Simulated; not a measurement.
# CaGa2Au2 (element-swapped structure): how the settings move a single-point run

How sensitive is a single-point run of CaGa2Au2 (element-swapped structure) to its settings? A reference run comes first, then four runs with altered input.

Program: an electronic-structure code. Level of theory: reference: DFT r2SCAN, plane waves, PAW, scalar-relativistic, no spin polarisation. These are calculated values, not measurements.

### Step 1. Starting point

It takes space group I4/mmm (No. 139, tetragonal). The conventional cell has a = 4.319 Å, b = 4.319 Å, c = 10.350 Å, α = 90.00°, β = 90.00°, γ = 90.00°. Around Au (site symmetry -4m2) lie 4 Ga at 2.60 Å. Ca (site symmetry 4/mmm) has 8 Ga at 3.26 Å and 8 Au at 3.37 Å as nearest neighbours. Around Ga (site symmetry 4mm) lie 1 Ga at 2.28 Å and 4 Au at 2.60 Å.

Structure file:

```
Au Ca Ga
1.0
     0.00000    4.31894    0.00000
     4.31894    0.00000    0.00000
     2.15947    2.15947   -5.17479
Au Ca Ga
2 1 2
Direct
  0.75000 0.25000 0.50000
  0.25000 0.75000 0.50000
  0.00000 0.00000 0.00000
  0.39000 0.39000 0.22000
  0.61000 0.61000 0.78000
```

### Step 2. Baseline

Contents of input.yaml:

```yaml
crystal:
  lattice:
    - [0.0, 4.318944, 0.0]
    - [4.318944, 0.0, 0.0]
    - [2.159472, 2.159472, -5.174795]
  atoms:
    - { symbol: Au, position: [0.75, 0.25, 0.5] }
    - { symbol: Au, position: [0.25, 0.75, 0.5] }
    - { symbol: Ca, position: [0.0, 0.0, 0.0] }
    - { symbol: Ga, position: [0.39, 0.39, 0.22] }
    - { symbol: Ga, position: [0.61, 0.61, 0.78] }
  symmetry: { tolerance: 0.0003 }
kpoints:
  mp_grid: { grid: [5, 5, 5], shift: [0, 0, 0] }
magnetization:
  spin_polarized: false
scf:
  occupations: { method: fermi_dirac, width: 0.0398 }
hamiltonian:
  pseudopotentials: { kind: paw }
  xc: r2scan
basis:
  ecutwfc: 500
output:
  forces: true
  stress: true
  eigenvalues: true
```

Launch:

```console
dft run input.yaml --threads 1 --pin off --max-ram 2560MiB --backend cpu --events-out ev --progress --plain --runs-dir out
```

Log (excerpt; [...] marks lines left out):

```text
Warning: RAYON_NUM_THREADS=1 ignored (pool sized by the plan → 1); use --threads N
[...]
Pseudopotentials: kind: paw
Pseudopotential: Au, paw, valence charge 19, recommended cutoff 500 eV (meta_gga), Au.paw
Pseudopotential: Ca, paw, valence charge 10, recommended cutoff 500 eV (meta_gga), Ca.paw
Pseudopotential: Ga, paw, valence charge 13, recommended cutoff 500 eV (meta_gga), Ga.paw
Functional definition: r2SCAN
[...]
Crystal: 5 atoms, lattice volume = 96.527 Å³
Basis set: ecut = 500 eV, 2435 PW (Γ), exchange–correlation on 128×128×180 points (64 copies of the dense FFT grid, shifted against one another)
Bands: 45, of which v1, the nominal top of the filled ones, is band 37 counted from 1 (36 counted from 0)
Symmetry: 16 space group operations
Space group: I4/mmm (ITA 139), of the structure as read, at distance tolerance 1.4e-3 Å
k-points: 18 of 125
[...]
SCF iter   1: F=—  HF=-35731.876437 eV  |F-HF|=—  |Δ(HF+E_count)|=         —  Δρ=1.00e-2  dr2=1.29e-1  dr2_τ=2.57e-2  ethr=1.77e-3  ⟨swp⟩=7.8  Hψ=3398  notcnv=0  defer=5
[...]
SCF iter   8: F=-35731.920031 eV  HF=-35731.920031 eV  |F-HF|=7.47e-9  |Δ(HF+E_count)|=   1.00e-7  Δρ=3.06e-6  dr2=1.01e-8  dr2_τ=4.05e-10  ethr=1.35e-10  ⟨swp⟩=7.4  Hψ=3429  notcnv=0
[...]
SCF converged after 8 iterations
Free energy (F): -35731.920031 eV
[...]
E sigma→0 (E₀):  -35731.916312 eV
Entropy (-TS):   -0.007437 eV (-1.487 meV/atom)
Fermi energy:    13.422660 eV
[...]
--- Forces (eV/Å), atoms counted from 1 ---
  atom   1  Au     0.00000000     0.00000000     0.00000000
  atom   2  Au     0.00000000     0.00000000     0.00000000
  atom   3  Ca    -0.00000000    -0.00000000     0.00000000
  atom   4  Ga     0.00000000     0.00000000    -1.53421095
  atom   5  Ga     0.00000000     0.00000000     1.53421095
[...]
--- Stress (GPa, compression-positive) ---
        2.068683       0.000000       0.000000
        0.000000       2.068683       0.000000
        0.000000       0.000000       6.358705
  P = ⅓ Tr σ = 3.4987 GPa (34.987 kbar)
--- Band table (eV; the first three rows and the last of 18) ---
[...]
```

Wall time 14 s (1 thread of Arm Neoverse V1, shared host); peak memory 0.59 GiB.

### Step 3. Changed: chi_scale 0.3

input.yaml, as its differences from that of step 2:

```diff
@@ -18,2 +18,3 @@
   occupations: { method: fermi_dirac, width: 0.0398 }
+  initial_density: { chi_scale: 0.3 }
 hamiltonian:
```

Launch:

```console
dft run input.yaml --threads 1 --pin off --max-ram 2560MiB --backend cpu --events-out ev --progress --plain --runs-dir out
```

Log (excerpt; [...] marks lines left out):

```text
Warning: RAYON_NUM_THREADS=1 ignored (pool sized by the plan → 1); use --threads N
[...]
[... 5 set-up lines as earlier in the session ...]
[...]
Crystal: 5 atoms, lattice volume = 96.527 Å³
Basis set: ecut = 500 eV, 2435 PW (Γ), exchange–correlation on 128×128×180 points (64 copies of the dense FFT grid, shifted against one another)
Bands: 45, of which v1, the nominal top of the filled ones, is band 37 counted from 1 (36 counted from 0)
[... 2 set-up lines as earlier in the session ...]
k-points: 18 of 125
[...]
SCF iter   1: F=—  HF=-35910.128597 eV  |F-HF|=—  |Δ(HF+E_count)|=         —  Δρ=7.91e-1  dr2=1.72e3  dr2_τ=5.14e1  ethr=3.10e-3  ⟨swp⟩=11.5  Hψ=4770  notcnv=0
[...]
SCF iter  13: F=-35731.920031 eV  HF=-35731.920031 eV  |F-HF|=6.26e-9  |Δ(HF+E_count)|=   1.40e-7  Δρ=5.90e-6  dr2=4.43e-8  dr2_τ=5.69e-9  ethr=1.35e-10  ⟨swp⟩=9.9  Hψ=3975  notcnv=0
[...]
SCF converged after 13 iterations
Free energy (F): -35731.920031 eV
[...]
E sigma→0 (E₀):  -35731.916312 eV
Entropy (-TS):   -0.007437 eV (-1.487 meV/atom)
Fermi energy:    13.422644 eV
[...]
--- Forces (eV/Å), atoms counted from 1 ---
  atom   1  Au     0.00000000     0.00000000    -0.00000000
  atom   2  Au     0.00000000     0.00000000     0.00000000
  atom   3  Ca    -0.00000000    -0.00000000     0.00000000
  atom   4  Ga     0.00000000     0.00000000    -1.53425888
  atom   5  Ga     0.00000000     0.00000000     1.53425888
[...]
--- Stress (GPa, compression-positive) ---
        2.068266       0.000000       0.000000
        0.000000       2.068266       0.000000
        0.000000       0.000000       6.357635
  P = ⅓ Tr σ = 3.4981 GPa (34.981 kbar)
--- Band table (eV; the first three rows and the last of 18) ---
[...]
```

Run time: 21 s. Hardware: 1 thread of Arm Neoverse V1, shared host; peak memory 0.58 GiB.

With the changed start the energy agrees within 0.5 meV/atom. Cost: 13 SCF cycles against 8, 21 s against 14 s.

### Step 4. Changing settings: mixing.algorithm anderson, mixing.beta 0.9, mixing.ndim 8

input.yaml, as its differences from that of step 2:

```diff
@@ -18,2 +18,3 @@
   occupations: { method: fermi_dirac, width: 0.0398 }
+  mixing: { algorithm: anderson, beta: 0.9, ndim: 8 }
 hamiltonian:
```

Launch:

```console
dft run input.yaml --threads 1 --pin off --max-ram 2560MiB --backend cpu --events-out ev --progress --plain --runs-dir out
```

Log (excerpt; [...] marks lines left out):

```text
Warning: RAYON_NUM_THREADS=1 ignored (pool sized by the plan → 1); use --threads N
[...]
[... 5 set-up lines as earlier in the session ...]
[...]
Crystal: 5 atoms, lattice volume = 96.527 Å³
Basis set: ecut = 500 eV, 2435 PW (Γ), exchange–correlation on 128×128×180 points (64 copies of the dense FFT grid, shifted against one another)
Bands: 45, of which v1, the nominal top of the filled ones, is band 37 counted from 1 (36 counted from 0)
[... 2 set-up lines as earlier in the session ...]
k-points: 18 of 125
[...]
SCF converged after 9 iterations
Stability not checked: this state was not tested for a lower state beside it, because the mixer in use, unlike msr1, does not test its closes by its own steps (another_mixer; see scf.mixing.algorithm and scf.lower_state_search)
Free energy (F): -35731.920031 eV
[...]
E sigma→0 (E₀):  -35731.916312 eV
Entropy (-TS):   -0.007436 eV (-1.487 meV/atom)
Fermi energy:    13.422660 eV
[...]
--- Forces (eV/Å), atoms counted from 1 ---
  atom   1  Au     0.00000000     0.00000000    -0.00000000
  atom   2  Au     0.00000000     0.00000000     0.00000000
  atom   3  Ca    -0.00000000     0.00000000     0.00000000
  atom   4  Ga     0.00000000     0.00000000    -1.53419452
  atom   5  Ga     0.00000000     0.00000000     1.53419452
[...]
--- Stress (GPa, compression-positive) ---
        2.068576       0.000000       0.000000
        0.000000       2.068576       0.000000
        0.000000       0.000000       6.358613
  P = ⅓ Tr σ = 3.4986 GPa (34.986 kbar)
--- Band table (eV; the first three rows and the last of 18) ---
[...]
```

It took 16 s on 1 thread of Arm Neoverse V1, shared host; peak memory 0.59 GiB.

The changed mixing doesn't alter the result here (within 0.5 meV/atom). Cost: 9 SCF cycles against 8.

### Step 5. Changing settings: lower_state_search light, ecutrho_ratio 12

input.yaml, as its differences from that of step 2:

```diff
@@ -18,2 +18,3 @@
   occupations: { method: fermi_dirac, width: 0.0398 }
+  lower_state_search: light
 hamiltonian:
@@ -23,2 +24,3 @@
   ecutwfc: 500
+  ecutrho_ratio: 12
 output:
@@ -27 +29,5 @@
   eigenvalues: true
+  write_density: true
+  write_potential: true
+  elf: true
+  volumetric_format: npy
```

Launch:

```console
dft run input.yaml --threads 1 --pin off --max-ram 2560MiB --backend cpu --events-out ev --progress --plain --runs-dir out
```

Log (excerpt; [...] marks lines left out):

```text
Warning: RAYON_NUM_THREADS=1 ignored (pool sized by the plan → 1); use --threads N
[...]
[... 5 set-up lines as earlier in the session ...]
[...]
Crystal: 5 atoms, lattice volume = 96.527 Å³
Basis set: ecut = 500 eV, 2435 PW (Γ), exchange–correlation on 240×240×320 points (64 copies of the dense FFT grid, shifted against one another)
Bands: 45, of which v1, the nominal top of the filled ones, is band 37 counted from 1 (36 counted from 0)
[... 2 set-up lines as earlier in the session ...]
k-points: 18 of 125
[...]
SCF iter   8: F=-35731.919928 eV  HF=-35731.919928 eV  |F-HF|=7.48e-9  |Δ(HF+E_count)|=   1.00e-7  Δρ=3.06e-6  dr2=1.01e-8  dr2_τ=3.99e-10  ethr=1.35e-10  ⟨swp⟩=13.4  Hψ=5814  notcnv=0
[...]
SCF converged after 8 iterations
Free energy (F): -35731.919928 eV
[...]
E sigma→0 (E₀):  -35731.916209 eV
Entropy (-TS):   -0.007437 eV (-1.487 meV/atom)
Fermi energy:    13.422660 eV
[...]
--- Forces (eV/Å), atoms counted from 1 ---
  atom   1  Au     0.00000000     0.00000000    -0.00000000
  atom   2  Au     0.00000000     0.00000000    -0.00000000
  atom   3  Ca    -0.00000000     0.00000000     0.00000000
  atom   4  Ga     0.00000000     0.00000000    -1.53421351
  atom   5  Ga     0.00000000     0.00000000     1.53421351
[...]
--- Stress (GPa, compression-positive) ---
        2.068636       0.000000       0.000000
        0.000000       2.068636       0.000000
        0.000000       0.000000       6.358697
  P = ⅓ Tr σ = 3.4987 GPa (34.987 kbar)
--- Band table (eV; the first three rows and the last of 18) ---
[...]
```

Wall time 29 s (1 thread of Arm Neoverse V1, shared host); peak memory 1.8 GiB.

Changing the search for lower states and numerical grids leaves the energy as it was (0.0 meV/atom).

### Step 6. Changing settings: dr2_threshold 1.0e-06, hubbard.sites [{species: Au, l: d, u_eff: 4.0}], hubbard.double_counting fll

input.yaml, as its differences from that of step 2:

```diff
@@ -18,2 +18,3 @@
   occupations: { method: fermi_dirac, width: 0.0398 }
+  convergence: { dr2_threshold: 1.0e-06 }
 hamiltonian:
@@ -21,2 +22,3 @@
   xc: r2scan
+  hubbard: { sites: [{ species: Au, l: d, u_eff: 4.0 }], double_counting: fll }
 basis:
@@ -27 +29,5 @@
   eigenvalues: true
+  write_density: true
+  write_potential: true
+  elf: true
+  volumetric_format: npy
```

Launch:

```console
dft run input.yaml --threads 1 --pin off --max-ram 2560MiB --backend cpu --events-out ev --progress --plain --runs-dir out
```

Log (excerpt; [...] marks lines left out):

```text
Warning: scf.convergence.dr2_threshold = 1e-6 eV is looser than this run's default, which is 1e-7 eV or tighter. The error in the forces grows as the threshold's square root, so leave the key out unless less accurate forces are enough
Warning: output.stress: scf.convergence.dr2_threshold = 1e-6 eV is looser than the 5e-10 eV advised for a printed stress (1e-10 eV for each atom of the cell: 5). What an SCF threshold leaves in a stress goes as its square root, and in the free energy as the threshold itself, and one [...]
Warning: RAYON_NUM_THREADS=1 ignored (pool sized by the plan → 1); use --threads N
Au: projections on atomic orbitals take those of the free atom [Kr 4d10 4f14] 5s2 5p6 5d10 6s1, of charge +0.00 (hamiltonian.pseudopotentials.projection_atoms); the dataset's partial waves leave at most 9.9e-5 of an orbital's norm unspanned inside its sphere
Ca: projections on atomic orbitals take those of the free atom [Ne] 3s2 3p6 4s2, of charge +0.00 (hamiltonian.pseudopotentials.projection_atoms); the dataset's partial waves leave at most 2.9e-7 of an orbital's norm unspanned inside its sphere
[...]
[... 2 set-up lines as earlier in the session ...]
k-points: 18 of 125
[...]
SCF iter   1: F=—  HF=-35742.895886 eV  |F-HF|=—  |Δ(HF+E_count)|=         —  Δρ=1.79e-1  dr2=7.39e1  dr2_τ=2.17e0  ethr=3.10e-3  ⟨swp⟩=8.9  Hψ=3684  notcnv=0
[...]
SCF iter  10: F=-35730.729188 eV  HF=-35730.729188 eV  |F-HF|=1.08e-7  |Δ(HF+E_count)|=   1.48e-6  Δρ=1.31e-5  dr2=2.03e-7  dr2_τ=7.91e-9  ethr=1.35e-9  ⟨swp⟩=16.0  Hψ=6634  notcnv=0
[...]
SCF converged after 10 iterations
Free energy (F): -35730.729188 eV
[...]
E sigma→0 (E₀):  -35730.723197 eV
Entropy (-TS):   -0.011984 eV (-2.397 meV/atom)
Fermi energy:    13.283610 eV
[...]
--- Forces (eV/Å), atoms counted from 1 ---
  atom   1  Au     0.00000000     0.00000000    -0.00000000
  atom   2  Au     0.00000000     0.00000000     0.00000000
  atom   3  Ca    -0.00000000     0.00000000     0.00000000
  atom   4  Ga     0.00000000     0.00000000    -1.30032706
  atom   5  Ga     0.00000000     0.00000000     1.30032706
[...]
--- Stress (GPa, compression-positive) ---
        3.971873       0.000000       0.000000
        0.000000       3.971873       0.000000
        0.000000       0.000000       6.856142
  P = ⅓ Tr σ = 4.9333 GPa (49.333 kbar)
--- Band table (eV; the first three rows and the last of 18) ---
[...]
Occupation matrices written to <dir>
```

Run time: 20 s. Hardware: 1 thread of Arm Neoverse V1, shared host; peak memory 0.66 GiB.

Changing the convergence setting and Hubbard U moves the energy by +238.2 meV/atom, and the pressure goes from 3.5 to 4.9 GPa and the largest force goes from 1.53 to 1.30 eV/Å. The U term adds an energy of its own, so the shift says nothing about which run is better.

### Step 7. Side by side

| run | ending | energy change | pressure (GPa) | gap (eV) | force (eV/Å) | cycles | time |
| --- | --- | --- | --- | --- | --- | --- | --- |
| reference | converged | 0 | 3.5 | 0.00 | 1.53 | 8 | 14 s |
| 1: chi_scale 0.3 | converged | 0.0 meV/atom | 3.5 | 0.00 | 1.53 | 13 | 21 s |
| 2: mixing.algorithm anderson, mixing.beta 0.9, mixing.ndim 8 | converged | 0.0 meV/atom | 3.5 | 0.00 | 1.53 | 9 | 16 s |
| 3: lower_state_search light, ecutrho_ratio 12 | converged | 0.0 meV/atom | 3.5 | 0.00 | 1.53 | 8 | 29 s |
| 4: dr2_threshold 1.0e-06, hubbard.sites [{species: Au, l: d, u_eff: 4.0}], hubbard.double_counting fll | converged | +238.2 meV/atom (U changed: no physical gain or loss) | 4.9 | 0.00 | 1.30 | 10 | 20 s |

Times don't compare one to one where runs were asked for different outputs or read a saved state (see the inputs); cycles may leave out searches for a lower state.

Residual by cycle in the longest SCF loop of each run; runs are numbered as in the table. The quantity is the density residual dr2, in eV.

| cycle | reference | run 1 | run 2 | run 3 | run 4 |
| --- | --- | --- | --- | --- | --- |
| 1 | 0.129 | 1.7e3 | 0.129 | 0.129 | 73.9 |
| 2 | 0.0308 | 35.9 | 0.0168 | 0.0308 | 5.4 |
| 3 | 0.00692 | 12 | 0.0077 | 0.00692 | 1.81 |
| 4 | 9.5e-4 | 1.38 | 0.00229 | 9.5e-4 | 0.12 |
| 5 | 7.7e-5 | 0.63 | 4.2e-5 | 7.7e-5 | 0.0342 |
| 6 | 3.5e-6 | 0.142 | 1.4e-5 | 3.5e-6 | 0.00728 |
| 8 | 1.0e-8 | 0.0119 | 1.4e-7 | 1.0e-8 | 2.7e-5 |
| 9 | - | 0.00208 | 7.0e-10 | - | 4.3e-6 |
| 10 | - | 4.4e-5 | - | - | 2.0e-7 |
| 11 | - | 2.0e-6 | - | - | - |
| 12 | - | 3.9e-7 | - | - | - |
| 13 | - | 4.4e-8 | - | - | - |

What this shows: Of the converged runs whose energies compare with the reference's, none moves it noticeably. A changed U is a change of model: its shifts are not errors of convergence.

The reference is no final answer either: its mesh is coarse for a cell with so small a gap or none; the cell is far from equilibrium (3 GPa, forces up to 1.5 eV/Å), so its values aren't those of the relaxed material; the structure is made up and not relaxed.
